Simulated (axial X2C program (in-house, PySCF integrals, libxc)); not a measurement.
**IO⁻: properties at the nuclei**

Wanted for IO⁻: properties at the nuclei, at the two-component level.

Method: two-component X2C with atomic mean-field terms, I dyall-acv3z, O dyall-av3z; program: an in-house X2C program for linear molecules on PySCF integrals.

All values are calculated.

## Step 1: Set-up

Input file task.json:

```json
{
 "zs": [
  53,
  8
 ],
 "q": -1,
 "bas": [
  "dyall-acv3z",
  "dyall-av3z"
 ],
 "r0": 1.96,
 "levels": [
  "PBE0",
  "HF",
  "B3LYP",
  "BP86",
  "TPSSh"
 ],
 "nst": 3
}
```

Keys: zs atomic numbers; q charge; bas basis sets; r0 starting distance in Å; levels methods (HF also brings MP2); nst determinants followed.

Launch:

```sh
> python soeom.py task.json out
```

Nuclei are Gaussian, cores are contracted, and the Gaunt term is on.

## Step 2: Expectation values, lowest determinant

R = 1.925 Å. State: Ω = 0 (closed shell).

Output of the PBE0 run:

```text
two-component X2C + atomic mean field  PBE0
basis functions 194  fitting functions 971  grid points 5081
iter        total energy     max residual
   1      -7184.830830045     6.68e+00
   2      -7186.280285494     5.16e+00
   3      -7187.139289559     2.83e-01
   4      -7187.278721932     4.03e-01
   5      -7187.455723598     3.02e-01
   6      -7187.576008325     2.70e-01
   7      -7187.596061308     4.47e-02
   8      -7187.597072825     2.04e-02
   9      -7187.597354100     7.96e-03
  10      -7187.597388610     5.15e-03
  11      -7187.597399924     2.74e-03
  12      -7187.597401724     1.70e-03
  13      -7187.597402400     6.31e-04
  14      -7187.597402520     1.24e-04
  15      -7187.597402548     2.96e-05
  16      -7187.597402550     2.83e-05
  17      -7187.597402550     6.28e-06
converged
one-electron -10095.67044370  Coulomb 2987.35967969  exact exchange -47.14323654  xc functional -144.36791587  nuclear repulsion 116.55643503  atomic mean-field constant -4.33192116
```

The highest occupied spinor is 47% O p, 38% I p, 9% I d.

| level | qzz I (a.u.) | qzz O (a.u.) |
| --- | --- | --- |
| PBE0 | 10.75 | 3.05 |
| HF | 10.09 | 3.47 |
| B3LYP | 10.94 | 3.06 |
| BP86 | 10.86 | 2.90 |
| TPSSh | 10.73 | 3.02 |

Eeff is the effective electric field on the electron dipole moment in this Ω state and Ws the scalar–pseudoscalar constant (defined with the proton number Z and per Ω); A∥ is the parallel hyperfine constant, which follows by multiplying with the nuclear g factor gI = μI/(I μN); qzz is the electric field gradient, eQq0 = 234.96 MHz × Q/barn × qzz. The operators were transformed with the bare-nucleus X2C matrices.

## Step 3: Expectation values, a higher determinant

R = 1.925 Å. State: Ω = 2 (unpaired: ω = 1/2, ω = 3/2), 1.57 eV above the lowest in the PBE0 search for states (made at or near this distance, with looser thresholds).

Output of the PBE0 run:

```text
two-component X2C + atomic mean field  PBE0
basis functions 194  fitting functions 971  grid points 5081
iter        total energy     max residual
   1      -7184.723594536     6.51e+00
   2      -7186.086950084     5.23e+00
   3      -7186.879373167     6.53e-01
   4      -7187.326824516     5.42e-01
   5      -7187.377618637     7.67e-01
   6      -7187.519630829     1.87e-01
   7      -7187.529542487     1.09e-01
   8      -7187.534712848     4.73e-02
   9      -7187.535112001     4.84e-02
  10      -7187.535401548     8.47e-03
  11      -7187.535479401     8.87e-03
  12      -7187.535508663     5.32e-03
  13      -7187.535519168     2.35e-03
  14      -7187.535525235     2.05e-03
  15      -7187.535527717     1.48e-03
  16      -7187.535529044     8.38e-04
  17      -7187.535529748     5.03e-04
  18      -7187.535530019     4.89e-04
  19      -7187.535530116     2.02e-04
  20      -7187.535530182     2.07e-04
  21      -7187.535530234     1.49e-04
  22      -7187.535530257     9.79e-05
  23      -7187.535530267     5.90e-05
  24      -7187.535530269     2.72e-05
  25      -7187.535530270     9.37e-06
converged
one-electron -10094.53061570  Coulomb 2986.24361639  exact exchange -47.13539682  xc functional -144.33764801  nuclear repulsion 116.55643503  atomic mean-field constant -4.33192116
```

The highest occupied spinor is 55% I p, 17% O p, 16% I d.

| level | Eeff magnitude (GV/cm) | Ws magnitude I (kHz) | A∥/gI I (MHz) | qzz I (a.u.) | A∥/gI O (MHz) | qzz O (a.u.) |
| --- | --- | --- | --- | --- | --- | --- |
| PBE0 | 9.69 | 3.25 | 529 | 6.52 | 215 | 0.52 |
| HF | 13.4 | 4.43 | 438 | 9.47 | 299 | 0.01 |
| B3LYP | 9.25 | 3.11 | 559 | 6.46 | 213 | 0.56 |
| BP86 | 8.22 | 2.77 | 567 | 5.88 | 178 | 0.72 |
| TPSSh | 8.96 | 3.02 | 539 | 6.11 | 193 | 0.61 |

## Step 4: Expectation values, a higher determinant

R = 1.925 Å. State: Ω = 1 (unpaired: ω = -1/2, ω = 3/2), 1.79 eV above the lowest in the PBE0 search for states (made at or near this distance, with looser thresholds).

Output of the PBE0 run:

```text
two-component X2C + atomic mean field  PBE0
basis functions 194  fitting functions 971  grid points 5081
iter        total energy     max residual
   1      -7184.714871488     6.41e+00
   2      -7185.999189528     5.29e+00
   3      -7186.906205836     3.16e-01
   4      -7187.335357743     3.25e-01
   5      -7187.387236548     6.54e-01
   6      -7187.512194454     1.42e-01
   7      -7187.521521627     9.33e-02
   8      -7187.526794156     4.92e-02
   9      -7187.527342505     3.79e-02
  10      -7187.527701782     8.53e-03
  11      -7187.527787030     7.46e-03
  12      -7187.527815289     2.35e-03
  13      -7187.527824218     1.83e-03
  14      -7187.527829303     1.23e-03
  15      -7187.527831702     9.29e-04
  16      -7187.527832832     9.61e-04
  17      -7187.527833566     5.79e-04
  18      -7187.527833939     5.37e-04
  19      -7187.527834067     5.08e-04
  20      -7187.527834150     2.31e-04
  21      -7187.527834208     1.35e-04
  22      -7187.527834235     1.44e-04
  23      -7187.527834252     1.07e-04
  24      -7187.527834257     2.16e-05
  25      -7187.527834258     2.18e-05
  26      -7187.527834258     1.44e-05
  27      -7187.527834258     7.19e-06
converged
one-electron -10094.15064323  Coulomb 2985.85373321  exact exchange -47.12984165  xc functional -144.32559647  nuclear repulsion 116.55643503  atomic mean-field constant -4.33192116
```

The highest occupied spinor is 55% I p, 18% O p, 17% I d.

| level | Eeff magnitude (GV/cm) | Ws magnitude I (kHz) | A∥/gI I (MHz) | qzz I (a.u.) | A∥/gI O (MHz) | qzz O (a.u.) |
| --- | --- | --- | --- | --- | --- | --- |
| PBE0 | 9.45 | 5.96 | -337 | 7.39 | 62.8 | 0.51 |
| HF | 12.6 | 8.08 | -612 | 11.43 | 122 | -0.09 |
| B3LYP | 9.1 | 5.74 | -314 | 7.24 | 57.2 | 0.57 |
| BP86 | 8.1 | 5.09 | -207 | 6.43 | 38.7 | 0.75 |
| TPSSh | 8.81 | 5.55 | -280 | 6.79 | 45.6 | 0.60 |

## Step 5: Results

| quantity | value |
| --- | --- |
| lowest state | Ω = 0 (closed shell) |
| qzz I (a.u.), PBE0 | 10.75 |
| qzz O (a.u.), PBE0 | 3.05 |
| higher state | Ω = 2 (unpaired: ω = 1/2, ω = 3/2) |
| Eeff magnitude (GV/cm), PBE0, higher state | 9.69 |
| Ws magnitude I (kHz), PBE0, higher state | 3.25 |
| A∥/gI I (MHz), PBE0, higher state | 529 |
| qzz I (a.u.), PBE0, higher state | 6.52 |
| higher state | Ω = 1 (unpaired: ω = -1/2, ω = 3/2) |
| Eeff magnitude (GV/cm), PBE0, higher state | 9.45 |
| Ws magnitude I (kHz), PBE0, higher state | 5.96 |
| A∥/gI I (MHz), PBE0, higher state | -337 |
| qzz I (a.u.), PBE0, higher state | 7.39 |

What this shows: The expectation values come from single determinants. Eeff is the effective electric field on the electron dipole moment in this Ω state and Ws the scalar–pseudoscalar constant (defined with the proton number Z and per Ω); A∥ is the parallel hyperfine constant, which follows by multiplying with the nuclear g factor gI = μI/(I μN); qzz is the electric field gradient, eQq0 = 234.96 MHz × Q/barn × qzz. The operators were transformed with the bare-nucleus X2C matrices.

Cost: 3 timed runs behind this (inputs of 2 atoms) needed 6.7 to 12 s of wall time each, on one thread of Arm Neoverse N1. The hosts were shared with other jobs, which can slow a run.
